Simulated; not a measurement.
# ClH2InO2: molecular dynamics

Purpose: to follow the molecule's vibrations and see whether its bonds hold. The start is relaxed first. Runs: 250 steps of 0.5 fs under a Langevin thermostat, set from 100 K to 10 K by a schedule; 250 steps of 0.25 fs under a Nosé-Hoover thermostat at 200 K.

Program: an electronic-structure code. Level of theory: RKS PBE-D4/def2-SVP. These are calculated values, not measurements.

## 1. The system as given

Bond lengths: In1–Cl2 2.440 Å, In1–O3 1.990 Å, O3–H4 1.010 Å, In1–O5 1.990 Å, O5–H6 1.010 Å. Angles: Cl2–In1–O3 120.0°, Cl2–In1–O5 120.0°, O3–In1–O5 120.0°, In1–O3–H4 109.5°, In1–O5–H6 109.5°.

Coordinates:

```xyz
6

In    0.0000    0.0000    0.0000
Cl    0.0000    0.0000    2.4400
O     1.7233    0.0000   -0.9950
H     2.0232   -0.9519   -1.1499
O    -1.7233    0.0000   -0.9950
H    -2.2330   -0.8467   -0.7865
```

## 2. Relaxing the start

The input, input.yaml:

```yaml
crystal:
  periodic: [false, false, false]
  atoms:
    - { symbol: In, position_ang: [0.0, 0.0, 0.0] }
    - { symbol: Cl, position_ang: [0.0, 0.0, 2.44] }
    - { symbol: O, position_ang: [1.7233, 0.0, -0.995] }
    - { symbol: H, position_ang: [2.0232, -0.9519, -1.1499] }
    - { symbol: O, position_ang: [-1.7233, 0.0, -0.995] }
    - { symbol: H, position_ang: [-2.233, -0.8467, -0.7865] }
basis:
  gaussian: { orbitals: def2-SVP }
hamiltonian:
  xc: pbe
  dispersion: d4
relax:
  f_tol: 0.02
  max_steps: 40
```

Started as:

```
dft run input.yaml --threads 2 --pin off --max-ram 3072MiB --backend cpu --events-out ev --progress --plain --runs-dir out
```

What it wrote, cut to the lines that bear on the results:

```text
Warning: RAYON_NUM_THREADS=2 ignored (pool sized by the plan → 2); use --threads N
[...]
Functional definition: PBE
[...]
913 factors; their error is unknown
[...]
mean field -21808.04255415 eV, -801.4307818427 hartree, gradient 4.5e-5 eV, S^2 0.000000; 0 other end points of the search recorded, 0 dependent functions left out
[...]
reference -21808.04260324 eV, -801.4307836470 hartree; 28, 28 occupied and 54, 54 virtual orbitals, 913 factors
relax step   1: F+E_penalty+E_count = -21808.15318565 eV  Δ(F+E_penalty+E_count) = +0.000e0 eV  max|allowed force component| = 1.294e0 eV/Å  Δτ_max = 0.0000 Å  (27 SCF iters, accepted)
[...]
relax step   4: F+E_penalty+E_count = -21808.30072867 eV  Δ(F+E_penalty+E_count) = -4.298e-2 eV  max|allowed force component| = 7.840e-1 eV/Å  Δτ_max = 0.0968 Å  (29 SCF iters, accepted)
[...]
relax step   7: F+E_penalty+E_count = -21808.39088843 eV  Δ(F+E_penalty+E_count) = -1.943e-2 eV  max|allowed force component| = 2.144e-1 eV/Å  Δτ_max = 0.1983 Å  (32 SCF iters, accepted)
[...]
relax step  10: F+E_penalty+E_count = -21808.48963904 eV  Δ(F+E_penalty+E_count) = -1.039e-2 eV  max|allowed force component| = 4.707e-2 eV/Å  Δτ_max = 0.1378 Å  (33 SCF iters, accepted)
[...]
relax step  11: F+E_penalty+E_count = -21808.48984181 eV  Δ(F+E_penalty+E_count) = -2.028e-4 eV  max|allowed force component| = 3.514e-2 eV/Å  Δτ_max = 0.0191 Å  (28 SCF iters, accepted)
[...]
relax step  12: F+E_penalty+E_count = -21808.49004600 eV  Δ(F+E_penalty+E_count) = -2.042e-4 eV  max|allowed force component| = 1.110e-3 eV/Å  Δτ_max = 0.0097 Å  (29 SCF iters, accepted)
913 factors; their error is unknown
mean field -21808.37827117 eV, -801.4431192158 hartree, gradient 1.9e-5 eV, S^2 0.000000; 1 other end points of the search recorded, 0 dependent functions left out
[...]
reference -21808.37831799 eV, -801.4431209363 hartree; 28, 28 occupied and 54, 54 virtual orbitals, 913 factors
Total energy: -21808.49009282 eV, -801.4472285855 hartree
Atom 0 at    -0.033336    -0.298446    -0.208429 Å, force    -0.000148     0.000544    -0.000243 eV/Å
Atom 1 at     0.070117    -0.219585     2.160426 Å, force    -0.000256    -0.000233     0.000089 eV/Å
Atom 2 at     1.670802    -0.367037    -1.265201 Å, force     0.000192    -0.000866    -0.001110 eV/Å
Atom 3 at     2.418673    -0.362248    -0.634142 Å, force    -0.000488     0.000573     0.000871 eV/Å
Atom 4 at    -1.822859    -0.294426    -1.115792 Å, force     0.000214     0.000100    -0.000258 eV/Å
Atom 5 at    -2.513198    -0.256858    -0.423262 Å, force     0.000486    -0.000118     0.000651 eV/Å
Dipole moment:     0.006737     0.004628     0.159302 e Å
```

Wall time 16 s (2 threads of Arm Neoverse V2, shared host); peak memory 0.12 GiB.

The steps of the relaxation:

```
step  energy from step 1 (eV)  largest force component (eV/Å)
   1                   0.0000                          1.2942
   2                  -0.1046                          1.3222
  3x                  -0.0962                          1.7440
   4                  -0.1475                          0.7840
   5                  -0.1750                          0.7471
   6                  -0.2183                          0.1796
   7                  -0.2377                          0.2144
   8                  -0.2812                          0.3823
   9                  -0.3261                          0.1251
  10                  -0.3365                          0.0471
  11                  -0.3367                          0.0351
  12                  -0.3369                          0.0011
```

Step 1 is the start. 1 step was tried and not accepted (marked x).

After: Bond lengths: In1–Cl2 2.372 Å, In1–O3 2.006 Å, O3–H4 0.979 Å, In1–O5 2.006 Å, O5–H6 0.979 Å. Angles: Cl2–In1–O3 119.3°, Cl2–In1–O5 119.4°, O3–In1–O5 121.3°, In1–O3–H4 108.0°, In1–O5–H6 108.0°.

## 3. Run 1

250 steps of 0.5 fs under a Langevin thermostat, set from 100 K to 10 K by a schedule, from the relaxed start.

The input, input.yaml:

```yaml
crystal:
  periodic: [false, false, false]
  atoms:
    - { symbol: In, position_ang: [-0.033336, -0.298446, -0.208429] }
    - { symbol: Cl, position_ang: [0.070117, -0.219585, 2.160426] }
    - { symbol: O, position_ang: [1.670802, -0.367037, -1.265201] }
    - { symbol: H, position_ang: [2.418673, -0.362248, -0.634142] }
    - { symbol: O, position_ang: [-1.822859, -0.294426, -1.115792] }
    - { symbol: H, position_ang: [-2.513198, -0.256858, -0.423262] }
basis:
  gaussian: { orbitals: def2-SVP }
hamiltonian:
  xc: pbe
  dispersion: d4
md:
  timestep: 0.5
  n_steps: 250
  ensemble: nvt_langevin
  temperature: 100.0
  initial_velocities: maxwell_boltzmann
  seed: 262515
  friction: 0.05
  temperature_schedule:
    - { n_steps: 62, end_temperature: 100.0 }
    - { n_steps: 188, end_temperature: 10.0 }
```

Started as:

```
dft run input.yaml --threads 2 --pin off --max-ram 3072MiB --backend cpu --events-out ev --progress --plain --runs-dir out
```

What it wrote, cut to the lines that bear on the results:

```text
Warning: RAYON_NUM_THREADS=2 ignored (pool sized by the plan → 2); use --threads N
[...]
[... 1 set-up line as earlier in the session ...]
[...]
913 factors; their error is unknown
[...]
mean field -21808.37827436 eV, -801.4431193330 hartree, gradient 3.5e-5 eV, S^2 0.000000; 0 other end points of the search recorded, 0 dependent functions left out
[...]
reference -21808.37832116 eV, -801.4431210528 hartree; 28, 28 occupied and 54, 54 virtual orbitals, 913 factors
md step     0: t =     0.00 fs  T =    83.3 K (target 100.0 K)  F+E_penalty+E_count = -21808.49004919 eV  E_kin = 0.064630 eV  (27 SCF iters)
[...]
md step    30: t =    15.00 fs  T =    51.0 K (target 100.0 K)  F+E_penalty+E_count = -21808.47621461 eV  E_kin = 0.039530 eV  (30 SCF iters)
[...]
md step    60: t =    30.00 fs  T =    66.4 K (target 100.0 K)  F+E_penalty+E_count = -21808.44616256 eV  E_kin = 0.051494 eV  (30 SCF iters)
[...]
md step    90: t =    45.00 fs  T =    83.0 K (target 86.8 K)  F+E_penalty+E_count = -21808.43055935 eV  E_kin = 0.064406 eV  (30 SCF iters)
[...]
md step   120: t =    60.00 fs  T =    76.6 K (target 72.5 K)  F+E_penalty+E_count = -21808.44057115 eV  E_kin = 0.059429 eV  (29 SCF iters)
md step   121: t =    60.50 fs  T =    75.6 K (target 72.0 K)  F+E_penalty+E_count = -21808.43799940 eV  E_kin = 0.058656 eV  (29 SCF iters)
md step   122: t =    61.00 fs  T =    65.1 K (target 71.5 K)  F+E_penalty+E_count = -21808.43487447 eV  E_kin = 0.050501 eV  (30 SCF iters)
```

## 4. The output, continued: dynamics from the start

The log, continued, cut to the lines that bear on the results:

```text
md step   123: t =    61.50 fs  T =    75.6 K (target 71.0 K)  F+E_penalty+E_count = -21808.43314698 eV  E_kin = 0.058609 eV  (30 SCF iters)
[...]
md step   155: t =    77.50 fs  T =    70.7 K (target 55.7 K)  F+E_penalty+E_count = -21808.45656415 eV  E_kin = 0.054827 eV  (29 SCF iters)
[...]
md step   187: t =    93.50 fs  T =    79.9 K (target 40.4 K)  F+E_penalty+E_count = -21808.45507588 eV  E_kin = 0.061978 eV  (28 SCF iters)
[...]
md step   219: t =   109.50 fs  T =    66.1 K (target 25.1 K)  F+E_penalty+E_count = -21808.46229989 eV  E_kin = 0.051279 eV  (29 SCF iters)
[...]
md step   249: t =   124.50 fs  T =    22.8 K (target 10.7 K)  F+E_penalty+E_count = -21808.45228624 eV  E_kin = 0.017652 eV  (29 SCF iters)
[...]
md step   250: t =   125.00 fs  T =    19.6 K (target 10.2 K)  F+E_penalty+E_count = -21808.45134000 eV  E_kin = 0.015189 eV  (27 SCF iters)
Total energy: -21808.45138698 eV, -801.4458061721 hartree
Atom 0 at    -0.059890    -0.284518    -0.147802 Å, force     0.881706    -0.182313    -0.300433 eV/Å
Atom 1 at     0.138373    -0.180453     2.187135 Å, force    -0.045666     0.045586     0.337797 eV/Å
Atom 2 at     1.669621    -0.448335    -1.187154 Å, force    -0.088470    -0.039968     0.082559 eV/Å
Atom 3 at     2.425653    -0.652319    -0.593980 Å, force    -0.280056     0.111078    -0.002348 eV/Å
Atom 4 at    -1.794306    -0.360077    -1.113184 Å, force    -0.154428     0.049182    -0.197909 eV/Å
Atom 5 at    -2.479609    -0.177575    -0.446218 Å, force    -0.313086     0.016435     0.080335 eV/Å
Dipole moment:    -0.070413     0.026544     0.186426 e Å
```

Wall time 4.7 min (2 threads of Arm Neoverse V2, shared host); peak memory 0.11 GiB.

## 5. The trajectory

The trajectory, every 13 steps (energies from step 0):

```
time (fs)  T (K)  potential energy change (meV/atom)
      0.0     83                                 0.0
      6.5     69                                 1.6
     13.0     45                                 1.5
     19.5     72                                 4.6
     26.0    117                                 6.6
     32.5     67                                 6.8
     39.0     91                                 6.8
     45.5    105                                 9.9
     52.0     44                                12.2
     58.5     78                                 9.6
     65.0     66                                 6.7
     71.5     62                                 9.1
     78.0     64                                 5.4
     84.5     46                                 7.7
     91.0    122                                 4.4
     97.5     58                                 6.6
    104.0     62                                 6.3
    110.5     70                                 4.5
    117.0     42                                 4.6
    123.5     26                                 6.0
    125.0     20                                 6.5
```

time (fs), T (K) and a bar:
```
      0.0         83 ####################
      5.5         65 ##############
     11.0         43 #######
     16.5         80 ###################
     21.5         93 #######################
     27.0        114 ##############################
     32.5         67 ###############
     38.0         83 ####################
     43.5         96 ########################
     49.0         53 ##########
     54.5         63 ##############
     60.0         77 ##################
     65.0         66 ###############
     70.5         59 ############
     76.0         56 ###########
     81.5         58 ############
     87.0         73 #################
     92.5         93 #######################
     98.0         58 ############
    103.5         65 ###############
    108.5         74 #################
    114.0         51 ##########
    119.5         37 ######
    125.0         20
```

## 6. Frames from the trajectory

Positions (Å) and forces (eV/Å):

```xyz
6
time_fs=15.5 T=52 dE=0.0154
In   -0.038   -0.300   -0.214    0.322   -0.021    0.451
Cl    0.083   -0.210    2.183   -0.009    0.005   -0.324
O     1.668   -0.408   -1.270   -0.465   -0.028   -0.288
H     2.401   -0.256   -0.658    0.421    0.047    0.327
O    -1.824   -0.326   -1.084   -0.085   -0.018   -0.409
H    -2.521   -0.272   -0.409   -0.185    0.014    0.243
6
time_fs=31.0 T=83 dE=0.0392
In   -0.024   -0.306   -0.202    0.707   -0.044    0.432
Cl    0.106   -0.215    2.191   -0.013    0.024   -0.285
O     1.677   -0.482   -1.279   -0.020    0.147    0.084
H     2.471   -0.177   -0.783   -0.374   -0.118    0.020
O    -1.803   -0.352   -1.073   -0.358   -0.016   -0.385
H    -2.533   -0.306   -0.426    0.058    0.007    0.134
6
time_fs=47.0 T=102 dE=0.0674
In   -0.006   -0.298   -0.185   -0.772    0.011    0.501
Cl    0.113   -0.193    2.220   -0.037    0.010   -0.444
O     1.637   -0.496   -1.258    0.052   -0.183   -0.726
H     2.417   -0.139   -0.815    0.436    0.163    0.373
O    -1.833   -0.341   -1.087    0.253   -0.111    0.652
H    -2.453   -0.501   -0.335    0.068    0.109   -0.357
6
time_fs=62.5 T=62 dE=0.0516
In   -0.018   -0.285   -0.171   -0.235   -0.106    0.335
Cl    0.115   -0.177    2.223   -0.006    0.015   -0.348
O     1.640   -0.481   -1.272    0.945    0.476    0.697
H     2.384   -0.183   -0.667   -0.655   -0.396   -0.734
O    -1.821   -0.340   -1.058   -0.006   -0.077    0.095
H    -2.468   -0.597   -0.370   -0.043    0.089   -0.045
6
time_fs=78.0 T=64 dE=0.0326
In   -0.032   -0.281   -0.171    0.625   -0.118    0.173
Cl    0.134   -0.157    2.201   -0.019    0.020   -0.115
O     1.649   -0.501   -1.265    0.079    0.131    0.106
H     2.462   -0.336   -0.735   -0.365   -0.048   -0.026
O    -1.809   -0.329   -1.065   -0.358   -0.087   -0.073
H    -2.483   -0.575   -0.397    0.039    0.103   -0.066
6
time_fs=94.0 T=90 dE=0.0308
In   -0.037   -0.287   -0.164   -0.702   -0.092   -0.269
Cl    0.140   -0.153    2.192   -0.032    0.031    0.051
O     1.636   -0.496   -1.233   -0.553   -0.066   -0.665
H     2.385   -0.374   -0.645    0.750    0.090    0.551
O    -1.850   -0.326   -1.109    0.356   -0.005    0.542
H    -2.534   -0.367   -0.402    0.180    0.042   -0.211
6
time_fs=109.5 T=66 dE=0.0277
In   -0.050   -0.283   -0.156   -0.547   -0.090   -0.383
Cl    0.139   -0.171    2.183   -0.013    0.040    0.275
O     1.653   -0.459   -1.203   -0.146    0.018   -0.085
H     2.355   -0.502   -0.529    0.266   -0.003    0.062
O    -1.832   -0.339   -1.113    0.170    0.045    0.050
H    -2.601   -0.213   -0.517    0.271   -0.010    0.081
6
time_fs=125.0 T=20 dE=0.0387
In   -0.060   -0.284   -0.148    0.882   -0.182   -0.300
Cl    0.138   -0.180    2.187   -0.046    0.046    0.338
O     1.670   -0.448   -1.187   -0.088   -0.040    0.083
H     2.426   -0.652   -0.594   -0.280    0.111   -0.002
O    -1.794   -0.360   -1.113   -0.154    0.049   -0.198
H    -2.480   -0.178   -0.446   -0.313    0.016    0.080
```

Reading of run 1. The set-point goes from 100 to 10 K in 125 fs, and the last tenth of the run averages 38 K. Such a rate, of order 10^15 K/s, is far beyond any furnace or quench, and the atoms lag the set-point. The bonds all hold.

## 7. Run 2

250 steps of 0.25 fs under a Nosé-Hoover thermostat at 200 K, starting from the last frame of an earlier run, with new velocities.

The input, input.yaml:

```yaml
crystal:
  periodic: [false, false, false]
  atoms:
    - { symbol: In, position_ang: [-0.05989, -0.284518, -0.147802] }
    - { symbol: Cl, position_ang: [0.138373, -0.180453, 2.187135] }
    - { symbol: O, position_ang: [1.669621, -0.448335, -1.187154] }
    - { symbol: H, position_ang: [2.425653, -0.652319, -0.59398] }
    - { symbol: O, position_ang: [-1.794306, -0.360077, -1.113184] }
    - { symbol: H, position_ang: [-2.479609, -0.177575, -0.446218] }
basis:
  gaussian: { orbitals: def2-SVP }
hamiltonian:
  xc: pbe
  dispersion: d4
md:
  timestep: 0.25
  n_steps: 250
  ensemble: nvt_nose_hoover
  temperature: 200.0
  initial_velocities: maxwell_boltzmann
  seed: 253755
  nose_hoover: { tau: 50.0, chain_length: 5 }
```

Started as:

```
dft run input.yaml --threads 2 --pin off --max-ram 3072MiB --backend cpu --events-out ev --progress --plain --runs-dir out
```

What it wrote, cut to the lines that bear on the results:

```text
Warning: RAYON_NUM_THREADS=2 ignored (pool sized by the plan → 2); use --threads N
[...]
[... 1 set-up line as earlier in the session ...]
[...]
913 factors; their error is unknown
[...]
mean field -21808.33932920 eV, -801.4416881247 hartree, gradient 4.0e-5 eV, S^2 0.000000; 0 other end points of the search recorded, 0 dependent functions left out
[...]
reference -21808.33937631 eV, -801.4416898559 hartree; 28, 28 occupied and 54, 54 virtual orbitals, 913 factors
md step     0: t =     0.00 fs  T =   200.0 K  F+E_penalty+E_count = -21808.45132788 eV  E_kin = 0.103408 eV  conserved = -21808.34791988 eV  (26 SCF iters)
[...]
md step    18: t =     4.50 fs  T =   200.7 K  F+E_penalty+E_count = -21808.45139663 eV  E_kin = 0.103744 eV  conserved = -21808.34780403 eV  (27 SCF iters)
[...]
md step    36: t =     9.00 fs  T =   229.1 K  F+E_penalty+E_count = -21808.46567980 eV  E_kin = 0.118468 eV  conserved = -21808.34792740 eV  (29 SCF iters)
[...]
md step    54: t =    13.50 fs  T =   202.3 K  F+E_penalty+E_count = -21808.45091201 eV  E_kin = 0.104605 eV  conserved = -21808.34779344 eV  (29 SCF iters)
[...]
md step    72: t =    18.00 fs  T =   204.9 K  F+E_penalty+E_count = -21808.45125887 eV  E_kin = 0.105920 eV  conserved = -21808.34792475 eV  (30 SCF iters)
md step    73: t =    18.25 fs  T =   209.9 K  F+E_penalty+E_count = -21808.45375239 eV  E_kin = 0.108518 eV  conserved = -21808.34792238 eV  (30 SCF iters)
md step    74: t =    18.50 fs  T =   206.2 K  F+E_penalty+E_count = -21808.45168815 eV  E_kin = 0.106592 eV  conserved = -21808.34788623 eV  (30 SCF iters)
```

## 8. The log goes on: dynamics from the last frame of an earlier run

The log, continued, cut to the lines that bear on the results:

```text
md step    75: t =    18.75 fs  T =   194.6 K  F+E_penalty+E_count = -21808.44553596 eV  E_kin = 0.100599 eV  conserved = -21808.34782554 eV  (29 SCF iters)
[...]
md step    99: t =    24.75 fs  T =    88.0 K  F+E_penalty+E_count = -21808.38798364 eV  E_kin = 0.045520 eV  conserved = -21808.34740169 eV  (30 SCF iters)
[...]
md step   123: t =    30.75 fs  T =   108.0 K  F+E_penalty+E_count = -21808.39581817 eV  E_kin = 0.055820 eV  conserved = -21808.34750554 eV  (29 SCF iters)
[...]
md step   147: t =    36.75 fs  T =   195.1 K  F+E_penalty+E_count = -21808.43734863 eV  E_kin = 0.100886 eV  conserved = -21808.34785952 eV  (30 SCF iters)
[...]
md step   170: t =    42.50 fs  T =   133.9 K  F+E_penalty+E_count = -21808.40093703 eV  E_kin = 0.069223 eV  conserved = -21808.34762634 eV  (30 SCF iters)
md step   171: t =    42.75 fs  T =   105.9 K  F+E_penalty+E_count = -21808.38612063 eV  E_kin = 0.054744 eV  conserved = -21808.34748360 eV  (29 SCF iters)
```

## 9. The log goes on: dynamics from the last frame of an earlier run

Output, continued, cut to the lines that bear on the results:

```text
md step   172: t =    43.00 fs  T =    82.2 K  F+E_penalty+E_count = -21808.37360078 eV  E_kin = 0.042509 eV  conserved = -21808.34735363 eV  (30 SCF iters)
[...]
md step   191: t =    47.75 fs  T =    72.1 K  F+E_penalty+E_count = -21808.36338015 eV  E_kin = 0.037253 eV  conserved = -21808.34733169 eV  (24 SCF iters)
[...]
md step   210: t =    52.50 fs  T =    58.0 K  F+E_penalty+E_count = -21808.35020953 eV  E_kin = 0.029981 eV  conserved = -21808.34717618 eV  (22 SCF iters)
[...]
md step   229: t =    57.25 fs  T =    49.5 K  F+E_penalty+E_count = -21808.33984647 eV  E_kin = 0.025598 eV  conserved = -21808.34727022 eV  (23 SCF iters)
[...]
md step   248: t =    62.00 fs  T =    86.5 K  F+E_penalty+E_count = -21808.35155078 eV  E_kin = 0.044711 eV  conserved = -21808.34721172 eV  (22 SCF iters)
md step   249: t =    62.25 fs  T =   116.1 K  F+E_penalty+E_count = -21808.36673729 eV  E_kin = 0.060038 eV  conserved = -21808.34736576 eV  (30 SCF iters)
[...]
md step   250: t =    62.50 fs  T =   152.7 K  F+E_penalty+E_count = -21808.38544899 eV  E_kin = 0.078963 eV  conserved = -21808.34754496 eV  (28 SCF iters)
Total energy: -21808.38549607 eV, -801.4433847259 hartree
Atom 0 at    -0.041181    -0.260566    -0.140123 Å, force     0.248590    -0.282130    -0.102708 eV/Å
Atom 1 at     0.100668    -0.200193     2.218312 Å, force     0.001026     0.082443     0.040501 eV/Å
Atom 2 at     1.596437    -0.547079    -1.287389 Å, force     0.326243     0.433525     0.531239 eV/Å
Atom 3 at     2.355977    -0.205019    -0.750164 Å, force    -0.302692    -0.284012    -0.376055 eV/Å
Atom 4 at    -1.766076    -0.402372    -1.120927 Å, force     1.656105     0.062463    -1.671020 eV/Å
Atom 5 at    -2.501481    -0.420411    -0.547352 Å, force    -1.929273    -0.012289     1.578042 eV/Å
Dipole moment:    -0.021025     0.181202     0.187632 e Å
```

It took 4.8 min on 2 threads of Arm Neoverse V2, shared host; peak memory 0.11 GiB.

(Continued in part 2 of 2.)
